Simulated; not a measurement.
# P2C2O: from a guess to a relaxed structure, part 4 of 4

Aim: relax a trial structure of P2C2O and see where it ends.

DFT PBE+D3(BJ), scalar-relativistic, plane waves, PAW. The steps go on from the part before.

## Step 7: A run with other settings

Input file input.yaml:

```yaml
crystal:
  lattice:
    - [3.1849056813, 0.0, 0.0]
    - [-1.5924528406, 2.7582092286, 0.0]
    - [0.0, 0.0, 6.7363686314]
  atoms:
    - { symbol: P, position: [0.3333333333, 0.6666666667, 0.102019931] }
    - { symbol: P, position: [0.6666666667, 0.3333333333, 0.897980069] }
    - { symbol: C, position: [0.3333333333, 0.6666666667, 0.3605594541] }
    - { symbol: C, position: [0.6666666667, 0.3333333333, 0.6394405459] }
    - { symbol: O, position: [0.0, 0.0, 0.5] }
basis:
  ecutwfc: 420
kpoints:
  mp_grid: { grid: [12, 12, 6] }
hamiltonian:
  xc: pbe
  dispersion: d3bj
scf:
  occupations: { method: gaussian, width: 0.1 }
  max_iter: 75
output:
  forces: true
  eigenvalues: true
  stress: true
magnetization:
  spin_polarized: true
  initial_magnetization: 40
```

On the command line:

```sh
$ dft run input.yaml --threads 1 --pin off --max-ram 2560MiB --backend cpu --events-out ev --progress --plain --runs-dir out
```

The log of the run:

```text
Warning: RAYON_NUM_THREADS=1 ignored (pool sized by the plan → 1); use --threads N
Engine: dft, aarch64-unknown-linux-gnu
Pseudopotentials: kind: paw
Pseudopotential: P, paw, valence charge 5, recommended cutoff 420 eV (normal), P.paw
Pseudopotential: C, paw, valence charge 4, recommended cutoff 420 eV (normal), C.paw
Pseudopotential: O, paw, valence charge 6, recommended cutoff 420 eV (normal), O.paw
Functional definition: PBE
  parameter kappa = 0.804
  parameter beta = 0.06672455060314922
  exchange = pbe_x(kappa = kappa, mu = beta*pi^2/3)
  correlation = pbe_c(beta = beta)
Crystal: 5 atoms, lattice volume = 59.177 Å³
Basis set: ecut = 420 eV, 1187 PW (Γ), exchange–correlation on 48×48×96 points (8 copies of the dense FFT grid, shifted against one another)
Bands: 39, of which v1, the nominal top of the filled ones, is band 12 counted from 1 (11 counted from 0)
Symmetry: 12 space group operations
Space group: P-3m1 (ITA 164), of the structure as read, at distance tolerance 3.9e-5 Å
Magnetic group: BNS 164.85 (UNI 1315), of the structure as read, at distance tolerance 3.9e-5 Å
k-points: 100 of 864
Non-local potential: P, projectors of the file, l = 0: 2, l = 1: 2, l = 2: 2
Non-local potential: C, projectors of the file, l = 0: 2, l = 1: 2, l = 2: 1
Non-local potential: O, projectors of the file, l = 0: 2, l = 1: 2, l = 2: 1
PAW form: soft (Blöchl's): semilocal exchange-correlation on the pseudo side does not see the compensation charge
PAW one-centre angular grid: P, 110 points (default); XC on 64 Gauss nodes
PAW one-centre angular grid: C, 110 points (default); XC on 64 Gauss nodes
PAW one-centre angular grid: O, 110 points (default); XC on 64 Gauss nodes
Initial density: superposition of atomic densities (chi_scale 0.1, normalization cell, long waves 52 % of neutral atoms (reshape's long-wave potential 1.52 eV rms, cloud 1.73 Å wide))
Starting moments: Σ|m| = 40 μB on 5 of 5 sites
Initial wavefunctions: pseudopotential atomic-orbital guess
Functional: x = pbe(κ = 0.804, μ = 0.2195149727645171), c = pbe(β = 0.06672455060314922)
SCF iter   1: F=—  HF=-2547.891100 eV  |F-HF|=—  |Δ(HF+E_count)|=         —  Δρ=2.40e-1 (↑2.40e-1 ↓1.77e-1)  dr2=3.88e1  dr2_m=2.09e1  M=7.484 μB ∫|m|=7.484 μB  β_m=0.30  ethr=3.10e-3  ⟨swp⟩=7.5  Hψ=44467  notcnv=0  defer=681
preconditioner: auto → Kerker (q_TF=auto, 2.347 Å⁻¹)  [metal: Δε(μ)=0.010 eV  Ē_g=21.108 eV  σ=0.100 eV  W_gap=0.05  n_scr=10 (ndim 8)  ℏωp=23.6 eV  f_vac=0.000  D(μ)=2.24/eV (n_scr^D=22)]
spin=Collinear: Kerker preconditioning applied to the charge; magnetization (m = ρ↑ − ρ↓) channel mixes plain (no charge-response kernel on spin).
SCF iter   2: F=—  HF=-2554.201216 eV  |F-HF|=—  |Δ(HF+E_count)|=    6.31e0  Δρ=1.54e-1 (↑1.54e-1 ↓1.54e-1)  dr2=3.98e0  dr2_m=1.25e1  M=5.859 μB ∫|m|=5.859 μB  β_m=0.30  ethr=3.10e-3  ⟨swp⟩=2.5  Hψ=16049  notcnv=0  defer=2465
SCF iter   3: F=—  HF=-2559.832258 eV  |F-HF|=—  |Δ(HF+E_count)|=    5.63e0  Δρ=1.37e-1 (↑1.20e-1 ↓1.37e-1)  dr2=1.03e0  dr2_m=8.79e0  M=4.607 μB ∫|m|=4.608 μB  β_m=0.30  ethr=3.10e-3  ⟨swp⟩=2.6  Hψ=12786  notcnv=0  defer=2457
SCF iter   4: F=—  HF=-2563.406395 eV  |F-HF|=—  |Δ(HF+E_count)|=    3.57e0  Δρ=1.04e-1 (↑1.03e-1 ↓1.04e-1)  dr2=2.95e-1  dr2_m=5.76e0  M=3.751 μB ∫|m|=3.753 μB  β_m=0.30  ethr=3.10e-3  ⟨swp⟩=2.1  Hψ=9536  notcnv=0  defer=2454
SCF iter   5: F=—  HF=-2565.614347 eV  |F-HF|=—  |Δ(HF+E_count)|=    2.21e0  Δρ=8.63e-2 (↑8.63e-2 ↓8.24e-2)  dr2=4.95e-2  dr2_m=3.85e0  M=3.130 μB ∫|m|=3.132 μB  β_m=0.30  ethr=1.23e-3  ⟨swp⟩=2.1  Hψ=11726  notcnv=0  defer=2482
SCF iter   6: F=—  HF=-2566.985241 eV  |F-HF|=—  |Δ(HF+E_count)|=    1.37e0  Δρ=7.11e-2 (↑6.77e-2 ↓7.11e-2)  dr2=4.14e-2  dr2_m=2.60e0  M=2.602 μB ∫|m|=2.606 μB  β_m=0.30  ethr=2.06e-4  ⟨swp⟩=2.3  Hψ=9629  notcnv=0  defer=2487
SCF iter   7: F=—  HF=-2567.855009 eV  |F-HF|=—  |Δ(HF+E_count)|=   8.70e-1  Δρ=5.75e-2 (↑5.75e-2 ↓5.64e-2)  dr2=5.71e-3  dr2_m=1.76e0  M=2.189 μB ∫|m|=2.195 μB  β_m=0.30  ethr=1.72e-4  ⟨swp⟩=2.4  Hψ=9667  notcnv=0  defer=2485
SCF iter   8: F=—  HF=-2568.400797 eV  |F-HF|=—  |Δ(HF+E_count)|=   5.46e-1  Δρ=4.64e-2 (↑4.64e-2 ↓4.63e-2)  dr2=2.35e-3  dr2_m=1.16e0  M=1.901 μB ∫|m|=1.909 μB  β_m=0.30  ethr=2.38e-5  ⟨swp⟩=2.2  Hψ=9821  notcnv=0  defer=2485
Mixer restart at iter 8: flushing history
spin-set hold released at iteration 8 (site moments contracting): the magnetisation degrees of freedom join the quasi-Newton model from the next iteration; the mixer history was flushed
SCF iter   9: F=—  HF=-2568.745242 eV  |F-HF|=—  |Δ(HF+E_count)|=   3.44e-1  Δρ=3.87e-2 (↑3.87e-2 ↓3.79e-2)  dr2=1.99e-3  dr2_m=7.96e-1  M=1.634 μB ∫|m|=1.642 μB  β_m=0.45  ethr=9.80e-6  ⟨swp⟩=2.0  Hψ=7914  notcnv=0  defer=2485
[... 1 line left out ...]
SCF iter  11: F=—  HF=-2569.540331 eV  |F-HF|=—  |Δ(HF+E_count)|=   1.12e-1  Δρ=4.50e-3 (↑4.50e-3 ↓2.38e-3)  dr2=6.02e-3  dr2_m=5.38e-3  M=-0.004 μB ∫|m|=0.131 μB  β_m=0.86  ethr=8.30e-6  ⟨swp⟩=2.6  Hψ=14189  notcnv=0  defer=2476
SCF iter  12: F=—  HF=-2569.545952 eV  |F-HF|=—  |Δ(HF+E_count)|=   5.62e-3  Δρ=3.58e-3 (↑2.20e-3 ↓3.58e-3)  dr2=1.75e-2  dr2_m=7.59e-4  M=0.048 μB ∫|m|=0.100 μB  β_m=0.68  ethr=8.30e-6  ⟨swp⟩=2.1  Hψ=8662  notcnv=0  defer=2476
SCF iter  13: F=—  HF=-2569.544090 eV  |F-HF|=—  |Δ(HF+E_count)|=   1.86e-3  Δρ=1.39e-3 (↑7.11e-4 ↓1.39e-3)  dr2=8.33e-4  dr2_m=5.22e-4  M=0.048 μB ∫|m|=0.084 μB  β_m=0.84  ethr=8.30e-6  ⟨swp⟩=2.0  Hψ=7875  notcnv=0  defer=2476
SCF iter  14: F=—  HF=-2569.544666 eV  |F-HF|=—  |Δ(HF+E_count)|=   5.75e-4  Δρ=7.47e-4 (↑6.18e-4 ↓7.47e-4)  dr2=1.44e-4  dr2_m=2.17e-4  M=0.033 μB ∫|m|=0.050 μB  β_m=0.92  ethr=3.47e-6  ⟨swp⟩=1.9  Hψ=6285  notcnv=0  defer=2476
SCF iter  15: F=—  HF=-2569.545062 eV  |F-HF|=—  |Δ(HF+E_count)|=   3.96e-4  Δρ=3.01e-4 (↑3.01e-4 ↓1.12e-4)  dr2=3.49e-5  dr2_m=1.81e-5  M=0.001 μB ∫|m|=0.009 μB  β_m=0.92  ethr=5.98e-7  ⟨swp⟩=2.1  Hψ=7764  notcnv=0  defer=2476
SCF iter  16: F=—  HF=-2569.547492 eV  |F-HF|=—  |Δ(HF+E_count)|=   2.43e-3  Δρ=8.06e-5 (↑6.58e-5 ↓8.06e-5)  dr2=4.36e-6  dr2_m=1.59e-6  M=-0.000 μB ∫|m|=0.002 μB  β_m=0.96  ethr=1.45e-7  ⟨swp⟩=2.2  Hψ=7978  notcnv=0  defer=2476
SCF iter  17: F=—  HF=-2569.547497 eV  |F-HF|=—  |Δ(HF+E_count)|=   4.38e-6  Δρ=3.68e-5 (↑3.68e-5 ↓3.20e-5)  dr2=7.29e-7  dr2_m=5.33e-7  M=-0.001 μB ∫|m|=0.001 μB  β_m=0.98  ethr=1.82e-8  ⟨swp⟩=2.1  Hψ=7507  notcnv=0  defer=2476
SCF iter  18: F=—  HF=-2569.547497 eV  |F-HF|=—  |Δ(HF+E_count)|=   4.98e-7  Δρ=4.67e-6 (↑3.68e-6 ↓4.67e-6)  dr2=6.24e-8  dr2_m=3.67e-9  M=0.000 μB ∫|m|=0.000 μB  β_m=0.99  ethr=4.17e-10  ⟨swp⟩=10.9  Hψ=54496  notcnv=0
SCF iter  19: F=—  HF=-2569.547497 eV  |F-HF|=—  |Δ(HF+E_count)|=   5.64e-9  Δρ=1.15e-6 (↑9.63e-7 ↓1.15e-6)  dr2=4.30e-9  dr2_m=3.01e-10  M=0.000 μB ∫|m|=0.000 μB  β_m=0.99  ethr=2.60e-10  ⟨swp⟩=3.1  Hψ=13405  notcnv=0
SCF iter  20: F=-2569.547497 eV  HF=-2569.547497 eV  |F-HF|=4.09e-12  |Δ(HF+E_count)|=  8.59e-10  Δρ=1.84e-7 (↑1.82e-7 ↓1.84e-7)  dr2=4.96e-11  dr2_m=5.67e-12  M=0.000 μB ∫|m|=0.000 μB  ethr=1.79e-11  ⟨swp⟩=2.4  Hψ=11099  notcnv=0
WARN: dispersion: an atom stands within reach of a switch of its C6 between two reference coordination numbers of its element: through that C6 alone, e_disp changes by 0.025 eV or more while the distances to its neighbours run over a stretch of 0.05 Å that contains this geometry (sites counted from 0 in the run's list of atoms or, in a supercell that it derives, in that cell's: here a list of 5) — site 2 (C): coordination number 1.597 (about 1.44 to 1.76 with every neighbour 0.05 Å farther or nearer), switch near 1.493 between the references 1.998 (weight 0.70) and 0.987 (weight 0.30), e_disp changing by some 0.03 eV; site 3 (C): coordination number 1.597 (about 1.44 to 1.76 with every neighbour 0.05 Å farther or nearer), switch near 1.493 between the references 1.998 (weight 0.70) and 0.987 (weight 0.30), e_disp changing by some 0.03 eV; some 0.05 eV in sum. This is how the published method behaves, and the energy and the forces stay consistent. Where you compare this geometry's total energy with another's, compare their components.e_disp too, and, where the geometries are yours to choose, keep both on one side of the switch, which a site's coordination number tells: a relaxation that ends in reach of it can search the other side under relax.adjacent_minimum: search, except where no move that the cell, the constraints and the symmetry allow carries the atom there
SCF 1 converged in 20 iterations: F = -2569.547497 eV  dr2 = 4.96e-11
WARN: the starting moments were not kept: the SCF closed with an absolute magnetisation of 2.6e-6 μB, where they sum to 40 μB in size (5 sites). That is at most 0.1 of that sum. Measured as dr2_m measures the in/out step, that magnetisation stands 1.2e-12 eV from none, at or under the dr2_threshold of 1.0e-7 eV: it is no larger than a step whose dr2_m would equal this threshold. The system may hold no moment; this SCF shows only that its start led to no more than that. To try another start: raise the starting moments (crystal.atoms[].spin, magnetization.per_species, magnetization.initial_magnetization, or on a non-collinear deck that types none of these the spinor_matrix: blocks that start its atoms; where the total moment is fixed, keep their sum and leave initial_magnetization as it is; typed ones take the place of any that the run laid by itself, positive ones on a crystal's lanthanoids without a Hubbard term where scf.initial_density.shell_occupations: [] is typed) or, if the notice of its spin-set hold's release reads "site moments contracting" or "site moments show no strong build", lengthen the hold (scf.mixing.spin_hold: { on: { confirm: 4 } }). Each may lead to a state that holds a moment. A second SCF, from the converged charge density, with the starting moments and any scf.initial_density.shell_occupations laid on it anew, would have followed, and was not run: the deck does not ask for one (magnetization.retry_lost_moments is false, the default). To let it run, set magnetization.retry_lost_moments: true and run the deck again, where that key's refused combinations let it; where memory then withholds it, that run's warning says so.
SCF converged after 20 iterations
Magnetization: 0.0000 μB (12.0000 up, 12.0000 down)
Absolute magnetization: 0.0000 μB (∫|ρ↑−ρ↓|, with the PAW one-centre terms)
Spin contamination: 0.0000 ħ² per cell (⟨S²⟩ above its minimum at these occupations)
Per-site moments (μB) at R_I (Å): [(2.99119289314842e-8, 0.7184172325225318), (2.991192890519946e-8, 0.7184172325225318), (2.907016750585213e-7, 0.7184172325225318), (2.9070167504435654e-7, 0.7184172325225318), (2.0706647521897333e-7, 0.8517436419767906)]
Free energy (F): -2569.547497 eV
Harris-Foulkes:  -2569.547497 eV  (|F-HF|=4.09e-12)
Internal energy: -2569.537350 eV  (E = F + TS)
E sigma→0 (E₀):  -2569.542424 eV
Entropy (-TS):   -0.010147 eV (-2.029 meV/atom)
Fermi energy:    7.954937 eV
--- Per-component energies (eV) ---
  E_band       = 14.177562
  E_kinetic    = 471.765868
  E_local      = -667.332173  (includes V_loc(G=0)·N_el)
  E_nonlocal   = 171.507256
  E_hartree    = 211.707298
  E_xc         = -288.001033
  E_vxc        = -328.297766  (∫ρ·V_xc dr)
  E_paw        = -1489.284160  (= ΣΔE_a)
  E_vpaw       = -56.882391  (= ΣTr[D̂ρ^β])
  E_aug_tail   = 0.002107  (compensation charges beyond the density's cutoff)
  E_ewald      = -978.535519
  E_disp       = -1.366995  (pairwise vdW)
  E_smearing   = -0.010147  (= −TS)
  E_closure    = 0.000000  (closes the sum)
  Σ components = -2569.547497   (vs F -2569.547497, Δ=0.00e0)
--- Forces (eV/Å), atoms counted from 1 ---
  atom   1  P      0.00000000     0.00000000     0.00581563
  atom   2  P     -0.00000000    -0.00000000    -0.00581563
  atom   3  C      0.00000000     0.00000000    -0.00311855
  atom   4  C     -0.00000000    -0.00000000     0.00311855
  atom   5  O     -0.00000000    -0.00000000     0.00000000
  max |Σ_I F_I| component: 8.67e-19 eV/Å
--- Stress (GPa, compression-positive) ---
       -0.022625       0.000000       0.000000
        0.000000      -0.022625       0.000000
        0.000000       0.000000      -0.001855
  P = ⅓ Tr σ = -0.0157 GPa (-0.157 kbar)
--- Band table (eV; the first three rows and the last of 200) ---
  k-point 0 ↑: bands = ["-11.8336", "-8.1353", "-5.4143", "-1.9310", "2.5725", "3.8529", "3.8529", "4.6998", "6.4772", "6.4772", "6.9524", "9.0560", "9.0560", "9.1913", "9.1913", "10.6151", "11.5886", "12.4084", "12.4084", "15.1696", "17.4401", "17.4401", "18.6738", "18.6738", "18.9441", "19.1950", "20.3545", "23.9486", "23.9486", "25.6135", "26.4793", "26.4793", "26.8099", "26.8099", "28.2824", "28.4501", "29.3709", "31.9181", "31.9181"]
  k-point 1 ↑: bands = ["-11.8284", "-8.1935", "-5.2540", "-2.1179", "2.6815", "3.8503", "3.8503", "4.5862", "6.5478", "6.5478", "7.2273", "8.4465", "8.4465", "9.8524", "9.8524", "10.3581", "11.5708", "12.2981", "12.2981", "15.2728", "17.3004", "17.3004", "18.6588", "18.8248", "18.8248", "19.4160", "20.4177", "24.0976", "24.0976", "25.2946", "25.2946", "25.7850", "27.3057", "28.2167", "28.2167", "29.1155", "29.7782", "31.6727", "31.8193"]
  k-point 2 ↑: bands = ["-11.8179", "-8.2998", "-4.8950", "-2.5277", "2.9030", "3.8452", "3.8452", "4.3715", "6.7358", "6.7358", "7.8892", "7.8892", "7.9141", "9.6813", "10.5511", "10.5511", "11.5470", "11.9932", "11.9932", "15.4703", "17.0659", "17.0659", "18.3697", "19.1051", "19.1051", "19.5479", "20.5739", "24.3266", "24.3266", "24.4096", "24.4096", "25.9312", "26.9357", "29.1399", "29.8074", "29.8505", "29.8505", "31.6013", "31.6013"]
  k-point 99 ↓: bands = ["-10.7848", "-4.9217", "-4.9217", "-1.4942", "-1.4942", "0.9191", "1.7956", "1.7956", "3.3922", "5.5506", "5.5506", "5.8351", "9.3785", "9.3785", "10.5663", "11.5285", "12.1227", "12.1227", "16.3000", "16.3000", "16.4340", "19.1961", "19.1961", "19.6940", "21.9358", "22.5112", "22.5112", "25.7323", "27.7926", "27.7926", "28.3234", "28.7888", "28.7888", "31.7539", "31.7539", "31.9714", "31.9714", "31.9795", "32.0836"]
Error: SIGTERM received: cancelled ahead of the end of the searches for a lower state and the checks behind the self-consistent cycle: the result that stood is reported, with what was made of it, and may lie above the state on which the run would have ended. Run again (if it sets checkpoint.write, name a new directory there), the deck makes the searches and checks
```

Run time: 68 s. Hardware: 1 thread of Arm Neoverse N1, shared host.

## Step 8: What went wrong

The run was stopped at its time limit. Its main SCF had converged; what was cut off is the work after it.

In the input, magnetization.spin_polarized is true; magnetization.initial_magnetization is 40. The moment asked for is too large for the electrons available or for the ground state.

Fix: delete magnetization.spin_polarized and magnetization.initial_magnetization (the default then holds).

## Step 9: Summary of results

The summary covers parts 1 to 4. Changes of volume or cell count from the first structure of part 1.

```
                                                                       quantity                                                                       value
                                         symmetry at the end (tolerance 0.05 Å)                                                 space group P-3m1 (No. 164)
                                                              conventional cell  a = 3.185 Å, b = 3.185 Å, c = 6.736 Å, α = 90.00°, β = 90.00°, γ = 120.00°
                                                                         volume                                                               11.84 Å³/atom
energy over the elements (uncorrected; H, N, O, F and Cl as molecules), black P                                                               +1.94 eV/atom
                                                                gap on the mesh                                                                none (metal)
```

The space group P-3m1 (No. 164) is kept, and the volume per atom shrinks by 28.6 % from the first guess. The formation energy is positive, so the separate elements lie lower. No finished test with a distortion of lower symmetry is shown, so the end may be a saddle point. The log warns that the dispersion term switches its coefficients with the atoms' coordination near these geometries, so kinks or extra dips may come from it and not from the bonding. Some metallic runs here have no spin polarisation while others do, so their energies compare only roughly. Where forces pass 15 eV/Å atoms stand far too close, the PAW spheres overlap strongly and those numbers are rough. Other magnetic orders were not searched.
